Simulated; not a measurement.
**Mn2O3: a trial structure relaxed**

Where does Mn2O3 go from the start given, tetradymite type (R-3m, No. 166)?

Method: DFT PBE, scalar-relativistic, plane waves, PAW.

### Step 1. The system as given

Symmetry: R-3m, No. 166, trigonal system. The conventional cell has a = 3.011 Å, b = 3.011 Å, c = 20.937 Å, α = 90.00°, β = 90.00°, γ = 120.00°. Mn (site symmetry 3m) is surrounded by 6 O at 2.11 to 2.23 Å. O (site symmetry -3m) has 6 Mn at 2.23 Å as nearest neighbours. O (site symmetry 3m) is surrounded by 3 Mn at 2.11 Å.

As a file:

```
CELL_PARAMETERS angstrom
1.50557 0.86924 6.97907
-1.50557 0.86924 6.97907
0.00000 -1.73848 6.97907
ATOMIC_POSITIONS crystal
Mn 0.40000 0.40000 0.40000
Mn 0.60000 0.60000 0.60000
O 0.00000 0.00000 0.00000
O 0.20950 0.20950 0.20950
O 0.79050 0.79050 0.79050
```

### Step 2. A first look at the start

Contents of input.yaml:

```yaml
crystal:
  lattice:
    - [1.5055682336, 0.8692402249, 6.9790724707]
    - [-1.5055682336, 0.8692402249, 6.9790724707]
    - [0.0, -1.7384804499, 6.9790724707]
  atoms:
    - { symbol: Mn, position: [0.4, 0.4, 0.4], spin: 4.0 }
    - { symbol: Mn, position: [0.6, 0.6, 0.6], spin: 4.0 }
    - { symbol: O, position: [0.0, 0.0, 0.0] }
    - { symbol: O, position: [0.2095, 0.2095, 0.2095] }
    - { symbol: O, position: [0.7905, 0.7905, 0.7905] }
basis:
  ecutwfc: 420
kpoints:
  mp_grid: { grid: [6, 6, 6] }
hamiltonian:
  xc: pbe
scf:
  occupations: { method: gaussian, width: 0.1 }
  lower_state_search: "off"
output:
  forces: true
  stress: true
  eigenvalues: true
  populations: true
magnetization:
  spin_polarized: true
```

Started as:

```
$ dft run input.yaml --threads 1 --pin off --max-ram 2560MiB --backend cpu --events-out ev --progress --plain --runs-dir out
```

The log of the run, cut to the lines that bear on the results:

```text
[...]
SCF converged after 16 iterations
Magnetization: 7.9745 μB (27.9872 up, 20.0128 down)
Absolute magnetization: 8.2137 μB (∫|ρ↑−ρ↓|, with the PAW one-centre terms)
Spin contamination: 0.2321 ħ² per cell (⟨S²⟩ above its minimum at these occupations)
Per-site moments (μB) at R_I (Å): [(3.516727310577153, 0.870649635332035), (3.5167273105771533, 0.870649635332035), (0.10084535557675443, 0.9196633961512545), (-0.05275670024806271, 0.870649635332035), (-0.05275670024806308, 0.870649635332035)]
Free energy (F): -9497.890874 eV
[...]
E sigma→0 (E₀):  -9497.882857 eV
Entropy (-TS):   -0.016034 eV (-3.207 meV/atom)
Fermi energy:    10.483781 eV
[...]
--- Forces (eV/Å), atoms counted from 1 ---
  atom   1  Mn     0.00000000    -0.00000000     2.84481749
  atom   2  Mn     0.00000000     0.00000000    -2.84481749
  atom   3  O     -0.00000000     0.00000000    -0.00000000
  atom   4  O      0.00000000    -0.00000000     4.12258938
  atom   5  O      0.00000000     0.00000000    -4.12258938
[...]
--- Stress (GPa, compression-positive) ---
       -9.667009       0.000000      -0.000000
        0.000000      -9.667009       0.000000
       -0.000000       0.000000     -25.486691
  P = ⅓ Tr σ = -14.9402 GPa (-149.402 kbar)
--- Band table (eV; the first three rows and the last of 64) ---
[...]
--- Löwdin populations: 5 sites ---
  site symbol       q [e]    m [muB]
     0     Mn     13.7424     3.9326
     1     Mn     13.7424     3.9326
     2      O      6.9584     0.1276
     3      O      6.6505    -0.0307
     4      O      6.6505    -0.0307
  spilling = 0.005328 (of n_electrons = 48.000000)
```

Wall time 5.2 s (1 thread of Intel Xeon 6975P-C (Granite Rapids), shared host); peak memory 0.41 GiB.

Per atom:

| atom | moment in the atom's sphere (μB) | Löwdin electrons |
| --- | --- | --- |
| Mn1 | 3.52 | 13.74 |
| Mn2 | 3.52 | 13.74 |
| O3 | 0.10 | 6.96 |
| O4 | -0.05 | 6.65 |
| O5 | -0.05 | 6.65 |

The Löwdin counts miss 0.26 of the 48 electrons, which the atomic orbitals do not span, so they are no charges.

From the probe: pressure -14.9 GPa, largest force 4.12 eV/Å, gap on this mesh none (metal). With stress or forces this large, a rough relaxation on a coarse mesh goes ahead of the careful one.

### Step 3. Rough relaxation on the coarse mesh

Edit input.yaml of step 2 so:

```diff
@@ -6,5 +6,5 @@
   atoms:
-    - { symbol: Mn, position: [0.4, 0.4, 0.4], spin: 4.0 }
-    - { symbol: Mn, position: [0.6, 0.6, 0.6], spin: 4.0 }
-    - { symbol: O, position: [0.0, 0.0, 0.0] }
+    - { symbol: Mn, position: [0.4, 0.4, 0.4], spin: 3.87 }
+    - { symbol: Mn, position: [0.6, 0.6, 0.6], spin: 3.87 }
+    - { symbol: O, position: [0.0, 0.0, 0.0], spin: 0.11 }
     - { symbol: O, position: [0.2095, 0.2095, 0.2095] }
@@ -27 +27,6 @@
   spin_polarized: true
+relax:
+  adjacent_minimum: "off"
+  f_tol: 0.04
+  max_steps: 70
+  cell: { stress_tol: 0.4 }
```

Started as:

```
$ dft run input.yaml --threads 1 --pin off --max-ram 2560MiB --backend cpu --events-out ev --progress --plain --runs-dir out
```

The log of the run:

```text
Warning: RAYON_NUM_THREADS=1 ignored (pool sized by the plan → 1); use --threads N
basis.fft_grid_basis auto: the FFT boxes are laid along the combinations [[1, 0, -1], [0, 1, -1], [0, 0, 1]] of the cell's own vectors, 3.011, 3.011 and 7.192 Å long. The dense box has 24×24×50 points. Along the cell's own vectors, as sized, it would have 50×50×50, 4.34 times as many. Of the 12 symmetry operations that the crystal satisfies within crystal.symmetry.tolerance (time reversal apart; of a slab, those that keep its plane) the dense box along the cell's own vectors carries 12, and the one as laid loses 8 of those. basis.fft_grid_basis: typed keeps the cell's own vectors: state it where this run's energies or levels are differenced outside the engine with another run's, or held beside a run that keeps those vectors.
Engine: dft, x86_64-unknown-linux-gnu
Pseudopotentials: kind: paw
Pseudopotential: Mn, paw, valence charge 15, recommended cutoff 420 eV (normal), Mn.paw
Pseudopotential: O, paw, valence charge 6, recommended cutoff 420 eV (normal), O.paw
Functional definition: PBE
  parameter kappa = 0.804
  parameter beta = 0.06672455060314922
  exchange = pbe_x(kappa = kappa, mu = beta*pi^2/3)
  correlation = pbe_c(beta = beta)
Crystal: 5 atoms, lattice volume = 54.801 Å³
Basis set: ecut = 420 eV, 1031 PW (Γ), FFT grids on a1−a3, a2−a3, a3, exchange–correlation on 48×48×100 points (8 copies of the dense FFT grid, shifted against one another)
Bands: 34, of which v1, the nominal top of the filled ones, is band 24 counted from 1 (23 counted from 0)
Symmetry: 12 space group operations
Space group: R-3m (ITA 166), of the structure as read, at distance tolerance 3.8e-5 Å
Magnetic group: BNS 166.97 (UNI 1327), of the structure as read, at distance tolerance 3.8e-5 Å
k-points: 32 of 216
Non-local potential: Mn, projectors of the file, l = 0: 3, l = 1: 2, l = 2: 3, l = 3: 1
Non-local potential: O, projectors of the file, l = 0: 2, l = 1: 2, l = 2: 1
PAW form: soft (Blöchl's): semilocal exchange-correlation on the pseudo side does not see the compensation charge
PAW one-centre angular grid: Mn, 590 points (default); XC on 64 Gauss nodes
PAW one-centre angular grid: O, 110 points (default); XC on 64 Gauss nodes
Initial density: superposition of atomic densities (chi_scale 0.1, normalization cell, long waves 18 % of neutral atoms (reshape's long-wave potential 1.18 eV rms, cloud 2.05 Å wide))
Starting moments: Σ|m| = 7.85 μB on 3 of 5 sites
Initial wavefunctions: pseudopotential atomic-orbital guess
Functional: x = pbe(κ = 0.804, μ = 0.2195149727645171), c = pbe(β = 0.06672455060314922)
SCF iter   1: F=—  HF=-9517.313734 eV  |F-HF|=—  |Δ(HF+E_count)|=         —  Δρ=5.21e-1 (↑2.49e-1 ↓5.21e-1)  dr2=4.48e2  dr2_m=1.66e1  M=2.095 μB ∫|m|=2.538 μB  β_m=0.30  ethr=3.10e-3  ⟨swp⟩=6.0  Hψ=7932  notcnv=0
preconditioner: auto → Kerker (q_TF=auto, 2.669 Å⁻¹)  [metal: Δε(μ)=0.003 eV  Ē_g=10.397 eV  σ=0.100 eV  W_gap=0.02  n_scr=16 (ndim 8)  ℏωp=28.4 eV  f_vac=0.000  D(μ)=5.73/eV (n_scr^D=74)]
spin=Collinear: Kerker preconditioning applied to the charge; magnetization (m = ρ↑ − ρ↓) channel mixes plain (no charge-response kernel on spin).
SCF iter   2: F=—  HF=-9507.626072 eV  |F-HF|=—  |Δ(HF+E_count)|=    9.69e0  Δρ=1.87e-1 (↑1.87e-1 ↓1.80e-1)  dr2=6.00e1  dr2_m=4.58e-1  M=6.880 μB ∫|m|=6.881 μB  β_m=0.30  ethr=3.10e-3  ⟨swp⟩=4.0  Hψ=6332  notcnv=0  defer=150
SCF iter   3: F=—  HF=-9498.849453 eV  |F-HF|=—  |Δ(HF+E_count)|=    8.78e0  Δρ=1.12e-1 (↑6.87e-2 ↓1.12e-1)  dr2=1.28e1  dr2_m=8.82e-1  M=7.479 μB ∫|m|=7.483 μB  β_m=0.30  ethr=3.10e-3  ⟨swp⟩=4.0  Hψ=5307  notcnv=0  defer=119
SCF iter   4: F=—  HF=-9498.152650 eV  |F-HF|=—  |Δ(HF+E_count)|=   6.97e-1  Δρ=7.34e-2 (↑7.34e-2 ↓3.36e-2)  dr2=1.10e1  dr2_m=3.01e-1  M=6.524 μB ∫|m|=7.088 μB  β_m=0.30  ethr=3.10e-3  ⟨swp⟩=3.6  Hψ=5140  notcnv=0  defer=135
SCF iter   5: F=—  HF=-9497.905934 eV  |F-HF|=—  |Δ(HF+E_count)|=   2.47e-1  Δρ=6.02e-2 (↑6.02e-2 ↓2.19e-2)  dr2=4.05e0  dr2_m=5.13e-1  M=7.023 μB ∫|m|=7.441 μB  β_m=0.30  ethr=3.10e-3  ⟨swp⟩=2.0  Hψ=3149  notcnv=0  defer=136
SCF iter   6: F=—  HF=-9497.712825 eV  |F-HF|=—  |Δ(HF+E_count)|=   1.93e-1  Δρ=3.80e-2 (↑3.80e-2 ↓3.51e-2)  dr2=6.15e-2  dr2_m=6.50e-1  M=7.556 μB ∫|m|=7.736 μB  β_m=0.30  ethr=3.10e-3  ⟨swp⟩=2.1  Hψ=2549  notcnv=0  defer=136
SCF iter   7: F=—  HF=-9497.751913 eV  |F-HF|=—  |Δ(HF+E_count)|=   3.91e-2  Δρ=2.84e-2 (↑2.79e-2 ↓2.84e-2)  dr2=2.29e-2  dr2_m=3.89e-1  M=7.644 μB ∫|m|=7.831 μB  β_m=0.30  ethr=1.28e-4  ⟨swp⟩=2.6  Hψ=4232  notcnv=0  defer=126
SCF iter   8: F=—  HF=-9497.821978 eV  |F-HF|=—  |Δ(HF+E_count)|=   7.01e-2  Δρ=2.31e-2 (↑2.31e-2 ↓1.92e-2)  dr2=1.08e-1  dr2_m=2.10e-1  M=7.649 μB ∫|m|=7.876 μB  β_m=0.30  ethr=4.78e-5  ⟨swp⟩=2.1  Hψ=3986  notcnv=0  defer=126
SCF iter   9: F=—  HF=-9497.837362 eV  |F-HF|=—  |Δ(HF+E_count)|=   1.54e-2  Δρ=1.90e-2 (↑1.90e-2 ↓1.72e-2)  dr2=6.74e-3  dr2_m=1.64e-1  M=7.767 μB ∫|m|=7.961 μB  β_m=0.30  ethr=4.78e-5  ⟨swp⟩=2.0  Hψ=3194  notcnv=0  defer=126
Mixer restart at iter 9: flushing history
spin-set hold released at iteration 9 (site moments contracting): the magnetisation degrees of freedom join the quasi-Newton model from the next iteration; the mixer history was flushed
SCF iter  10: F=—  HF=-9497.856267 eV  |F-HF|=—  |Δ(HF+E_count)|=   1.89e-2  Δρ=1.53e-2 (↑1.53e-2 ↓1.46e-2)  dr2=1.39e-3  dr2_m=1.12e-1  M=7.837 μB ∫|m|=8.021 μB  β_m=0.53  ethr=1.40e-5  ⟨swp⟩=1.3  Hψ=2309  notcnv=0  defer=126
SCF iter  11: F=—  HF=-9497.897387 eV  |F-HF|=—  |Δ(HF+E_count)|=   4.11e-2  Δρ=7.98e-3 (↑7.98e-3 ↓3.62e-3)  dr2=8.10e-2  dr2_m=3.28e-3  M=7.945 μB ∫|m|=8.173 μB  β_m=0.50  ethr=2.89e-6  ⟨swp⟩=3.0  Hψ=4638  notcnv=0  defer=124
SCF iter  12: F=—  HF=-9497.890225 eV  |F-HF|=—  |Δ(HF+E_count)|=   7.16e-3  Δρ=2.62e-3 (↑2.62e-3 ↓1.93e-3)  dr2=1.47e-3  dr2_m=2.43e-3  M=7.986 μB ∫|m|=8.209 μB  β_m=0.50  ethr=2.89e-6  ⟨swp⟩=2.2  Hψ=4409  notcnv=0  defer=121
SCF iter  13: F=—  HF=-9497.890747 eV  |F-HF|=—  |Δ(HF+E_count)|=   5.23e-4  Δρ=6.54e-4 (↑5.14e-4 ↓6.54e-4)  dr2=2.32e-4  dr2_m=1.30e-4  M=7.975 μB ∫|m|=8.197 μB  β_m=0.75  ethr=2.89e-6  ⟨swp⟩=1.6  Hψ=2298  notcnv=0  defer=118
SCF iter  14: F=—  HF=-9497.890866 eV  |F-HF|=—  |Δ(HF+E_count)|=   1.19e-4  Δρ=3.28e-4 (↑3.28e-4 ↓2.32e-4)  dr2=1.88e-5  dr2_m=3.53e-5  M=7.976 μB ∫|m|=8.211 μB  β_m=0.69  ethr=4.84e-7  ⟨swp⟩=2.4  Hψ=3247  notcnv=0  defer=118
SCF iter  15: F=—  HF=-9497.890869 eV  |F-HF|=—  |Δ(HF+E_count)|=   3.64e-6  Δρ=1.83e-4 (↑1.70e-4 ↓1.83e-4)  dr2=8.25e-6  dr2_m=1.33e-5  M=7.975 μB ∫|m|=8.212 μB  β_m=0.85  ethr=3.92e-8  ⟨swp⟩=2.0  Hψ=3022  notcnv=0  defer=118
SCF iter  16: F=—  HF=-9497.890874 eV  |F-HF|=—  |Δ(HF+E_count)|=   4.30e-6  Δρ=7.01e-5 (↑7.01e-5 ↓5.03e-5)  dr2=3.42e-6  dr2_m=1.20e-6  M=7.975 μB ∫|m|=8.212 μB  β_m=0.92  ethr=1.72e-8  ⟨swp⟩=2.2  Hψ=2868  notcnv=0  defer=118
SCF iter  17: F=—  HF=-9497.890874 eV  |F-HF|=—  |Δ(HF+E_count)|=   4.91e-7  Δρ=1.97e-5 (↑1.03e-5 ↓1.97e-5)  dr2=1.67e-7  dr2_m=7.64e-8  M=7.974 μB ∫|m|=8.213 μB  β_m=0.95  ethr=7.12e-9  ⟨swp⟩=2.4  Hψ=2981  notcnv=0  defer=118
SCF iter  18: F=-9497.890874 eV  HF=-9497.890874 eV  |F-HF|=2.42e-8  |Δ(HF+E_count)|=   3.19e-8  Δρ=4.03e-6 (↑3.86e-6 ↓4.03e-6)  dr2=3.61e-8  dr2_m=1.13e-9  M=7.974 μB ∫|m|=8.213 μB  ethr=2.08e-10  ⟨swp⟩=8.6  Hψ=9246  notcnv=0
SCF 1 converged in 18 iterations: F = -9497.890874 eV  dr2 = 3.61e-8
relax step   1: F+E_penalty+E_count = -9497.89087416 eV  Δ(F+E_penalty+E_count) = +0.000e0 eV  max|allowed force component| = 4.123e0 eV/Å  Δτ_max = 0.0000 Å  P = -14.940 GPa  Ω = 54.801 Å³  (18 SCF iters, dr2 threshold 1.00e-7 eV, accepted)
[... from here on, the SCF cycles and remarks between the steps are left out ...]
relax step   2: F+E_penalty+E_count = -9499.22703097 eV  Δ(F+E_penalty+E_count) = -1.336e0 eV  max|allowed force component| = 2.366e0 eV/Å  Δτ_max = 0.2000 Å  P = -11.115 GPa  Ω = 55.108 Å³  energy of the carried Pulay correction = -1.346e-3 eV  (10 SCF iters, dr2 threshold 5.00e-7 eV, accepted)
relax step   3: F+E_penalty+E_count = -9499.65983834 eV  Δ(F+E_penalty+E_count) = -4.328e-1 eV  max|allowed force component| = 7.581e-1 eV/Å  Δτ_max = 0.1946 Å  P = +10.866 GPa  Ω = 52.194 Å³  energy of the carried Pulay correction = +1.174e-2 eV  (12 SCF iters, dr2 threshold 5.00e-7 eV, accepted)
relax step   4: F+E_penalty+E_count = -9499.79684053 eV  Δ(F+E_penalty+E_count) = -1.370e-1 eV  max|allowed force component| = 1.709e-1 eV/Å  Δτ_max = 0.1234 Å  P = -0.380 GPa  Ω = 57.539 Å³  energy of the carried Pulay correction = -1.174e-2 eV  (9 SCF iters, dr2 threshold 5.00e-7 eV, accepted)
relax step   5: F+E_penalty+E_count = -9499.79742476 eV  Δ(F+E_penalty+E_count) = -5.842e-4 eV  max|allowed force component| = 5.564e-2 eV/Å  Δτ_max = 0.0369 Å  P = +0.311 GPa  Ω = 58.284 Å³  energy of the carried Pulay correction = -1.484e-2 eV  (7 SCF iters, dr2 threshold 5.00e-7 eV, accepted)
relax step   6: F+E_penalty+E_count = -9499.79772074 eV  Δ(F+E_penalty+E_count) = -2.960e-4 eV  max|allowed force component| = 8.378e-3 eV/Å  Δτ_max = 0.0047 Å  P = +0.005 GPa  Ω = 58.277 Å³  energy of the carried Pulay correction = -1.481e-2 eV  (6 SCF iters, dr2 threshold 1.93e-7 eV, accepted)
relax step   7: F+E_penalty+E_count = -9499.81850660 eV  Δ(F+E_penalty+E_count) = -2.079e-2 eV  max|allowed force component| = 8.614e-3 eV/Å  Δτ_max = 0.0000 Å  P = +0.554 GPa  Ω = 58.277 Å³  stress off target by 8.06e-1 GPa  SCF on the basis re-selected at this cell (its energy is not comparable with the rows above)  (7 SCF iters)
relax step   8: F+E_penalty+E_count = -9499.81788541 eV  Δ(F+E_penalty+E_count) = +6.212e-4 eV  max|allowed force component| = 2.722e-3 eV/Å  Δτ_max = 0.0272 Å  P = +0.198 GPa  Ω = 59.139 Å³  energy of the carried Pulay correction = -3.750e-3 eV  (7 SCF iters, dr2 threshold 5.00e-7 eV, accepted)
relax step   9: F+E_penalty+E_count = -9499.81508069 eV  Δ(F+E_penalty+E_count) = +2.805e-3 eV  max|allowed force component| = 1.751e-3 eV/Å  Δτ_max = 0.0275 Å  P = +0.021 GPa  Ω = 59.982 Å³  energy of the carried Pulay correction = -7.718e-3 eV  (7 SCF iters, dr2 threshold 4.07e-7 eV, accepted)
relax step  10: F+E_penalty+E_count = -9499.82444014 eV  Δ(F+E_penalty+E_count) = -9.359e-3 eV  max|allowed force component| = 7.542e-4 eV/Å  Δτ_max = 0.0000 Å  P = +0.141 GPa  Ω = 59.982 Å³  stress off target by 3.76e-1 GPa  SCF on the basis re-selected at this cell (its energy is not comparable with the rows above)  (7 SCF iters)
basis re-selected at this cell: Δ(F+E_penalty+E_count) = -9.359e-3 eV, ΔP = +0.120 GPa vs the last step (what re-selecting the basis moved, of the pressure what is left beyond the Pulay correction that the steps carried, after the strain that the cell walked since its last selection, with what the two solves' SCF thresholds leave and, on support functions, any second-order correction that the steps lacked; it is no measure of the basis error at this ecutwfc). The dense FFT grid was sized anew with the basis: this SCF ran on 24×24×54 points, the steps before it on 24×24×50, so part of this shift can come from that change (see relax.cell in the input reference). This SCF's stress stands 3.76e-1 GPa from its target on what of the cell is left free (relax.cell.stress_tol is 4.00e-1 GPa) and its largest allowed force component is 7.54e-4 eV/Å (relax.f_tol is 4.00e-2 eV/Å): within both
SCF converged after 7 iterations
Magnetization: 8.0000 μB (28.0000 up, 20.0000 down)
Absolute magnetization: 8.0443 μB (∫|ρ↑−ρ↓|, with the PAW one-centre terms)
Spin contamination: 0.0966 ħ² per cell (⟨S²⟩ above its minimum at these occupations)
Per-site moments (μB) at R_I (Å): [(3.247492201763582, 0.7930301396755904), (3.247492201763584, 0.7930301396755912), (0.07565501444927336, 0.9168008678421656), (0.09637783853284193, 0.7930301396755912), (0.09637783853284085, 0.7930301396755904)]
Free energy (F): -9499.824440 eV
Harris-Foulkes:  -9499.824440 eV  (|F-HF|=6.46e-10)
Internal energy: -9499.806547 eV  (E = F + TS)
E sigma→0 (E₀):  -9499.815493 eV
Entropy (-TS):   -0.017893 eV (-3.579 meV/atom)
Fermi energy:    9.409960 eV
--- Per-component energies (eV) ---
  E_band       = -683.070160
  E_kinetic    = 1118.920910
  E_local      = -7014.351277  (includes V_loc(G=0)·N_el)
  E_nonlocal   = 637.104145
  E_hartree    = 2923.864534
  E_xc         = -444.178031
  E_vxc        = -567.359049  (∫ρ·V_xc dr)
  E_paw        = -3076.190159  (= ΣΔE_a)
  E_vpaw       = -705.120699  (= ΣTr[D̂ρ^β])
  E_aug_tail   = 0.007175  (compensation charges beyond the density's cutoff)
  E_ewald      = -3644.983844
  E_smearing   = -0.017893  (= −TS)
  E_closure    = 0.000000  (closes the sum)
  Σ components = -9499.824440   (vs F -9499.824440, Δ=0.00e0)
--- Forces (eV/Å), atoms counted from 1 ---
  atom   1  Mn     0.00000000     0.00000000    -0.00041521
  atom   2  Mn     0.00000000    -0.00000000     0.00041521
  atom   3  O      0.00000000    -0.00000000     0.00000000
  atom   4  O     -0.00000000     0.00000000    -0.00075419
  atom   5  O      0.00000000    -0.00000000     0.00075419
  max |Σ_I F_I| component: 5.78e-19 eV/Å
--- Stress (GPa, compression-positive) ---
        0.023649       0.000000       0.000000
        0.000000       0.023649      -0.000000
        0.000000      -0.000000       0.375694
  P = ⅓ Tr σ = 0.1410 GPa (1.410 kbar)
--- Band table (eV; the first three rows and the last of 64) ---
  k-point 0 ↑: bands = ["-72.9209", "-72.9187", "-41.6567", "-41.6325", "-41.6074", "-41.6074", "-41.6050", "-41.6050", "-10.9671", "-9.9750", "-9.3189", "2.3685", "2.7221", "2.7221", "3.2526", "3.2526", "3.6118", "5.7360", "5.8732", "5.8732", "6.0997", "6.0997", "6.6173", "6.6173", "7.3207", "8.3602", "9.8836", "9.8836", "10.5115", "10.5115", "12.3961", "15.2288", "15.7299", "19.3134"]
[... 3 lines left out ...]
--- Relaxed structure (8 steps of the walk, 8 accepted, 2 SCFs on fresh bases) ---
  F+E_penalty+E_count = -9499.82444014 eV   max|allowed force component| = 7.542e-4 eV/Å   (the final SCF, on the basis selected at the relaxed cell)
  cell:  # Å, volume = 59.9818 Å³
    - [1.5297958383977333, 0.8832280390864312, 7.398815146272904]
    - [-1.5297958383977333, 0.8832280390864312, 7.398815146272904]
    - [-2.635493311390921e-32, -1.7664560782258705, 7.398815146266577]
  atoms:
    - { symbol: Mn, position: [0.394101308320856, 0.394101308320856, 0.39410130832085605] }
    - { symbol: Mn, position: [0.6058986916791439, 0.6058986916791439, 0.6058986916791441] }
    - { symbol: O, position: [-1.1599501589536628e-19, -1.159950158953667e-19, -1.1599501587333526e-19] }
    - { symbol: O, position: [0.23838411668732407, 0.23838411668732407, 0.23838411668732415] }
    - { symbol: O, position: [0.7616158833126756, 0.7616158833126756, 0.7616158833126757] }
--- Löwdin populations: 5 sites ---
  site symbol       q [e]    m [muB]
     0     Mn     13.6626     3.7533
     1     Mn     13.6626     3.7533
     2      O      6.9174     0.0957
     3      O      6.7626     0.1683
     4      O      6.7626     0.1683
  spilling = 0.004836 (of n_electrons = 48.000000)
```

Run time: 36 s. Hardware: 1 thread of Intel Xeon 6975P-C (Granite Rapids), shared host; peak memory 0.44 GiB.

The steps of the relaxation:

```
step  energy from step 1 (eV/cell)  largest force component (eV/Å)  pressure (GPa)  volume (Å³)
   1                        0.0000                          4.1226          -14.94        54.80
   2                       -1.3362                          2.3656          -11.11        55.11
   3                       -1.7690                          0.7581           10.87        52.19
   4                       -1.9060                          0.1709           -0.38        57.54
   5                       -1.9066                          0.0556            0.31        58.28
   6                       -1.9068                          0.0084            0.01        58.28
   7                       -1.9276                          0.0086            0.55        58.28
   8                       -1.9270                          0.0027            0.20        59.14
   9                       -1.9242                          0.0018            0.02        59.98
  10                       -1.9336                          0.0008            0.14        59.98
```

Step 1 is the start. Steps 7, 10 each repeat the geometry before them on a plane-wave basis chosen anew, so the energy can jump there without any move. The walk judges its steps with a correction for the finite basis (Pulay term) that this column leaves out, so accepted steps can climb here and lower ones be refused.

Lengths and angles in the start's conventional setting:

|  | before | after | change |
| --- | --- | --- | --- |
| a (Å) | 3.011 | 3.060 | +1.6 % |
| b (Å) | 3.011 | 3.060 | +1.6 % |
| c (Å) | 20.937 | 22.196 | +6.0 % |
| volume (Å³/atom) | 10.96 | 12.00 | +9.5 % |
| shortest distance (Å) | 2.111 | 1.922 | -8.9 % |
| space group (0.01 Å) | R-3m | R-3m | same |

The end holds layers, chains or molecules that no bond joins, and this functional has no dispersion term, so the space between them comes out too large.

Forces and stress were held to the start's 12 operations: a distortion of lower symmetry was not tested.

By site:

```csv
atom,moment in the atom's sphere (μB),Löwdin electrons
Mn1,3.25,13.66
Mn2,3.25,13.66
O3,0.08,6.92
O4,0.10,6.76
O5,0.10,6.76
```

The Löwdin counts miss 0.23 of the 48 electrons, which the atomic orbitals do not span, so they are no charges.

[end of part 1 of 2]
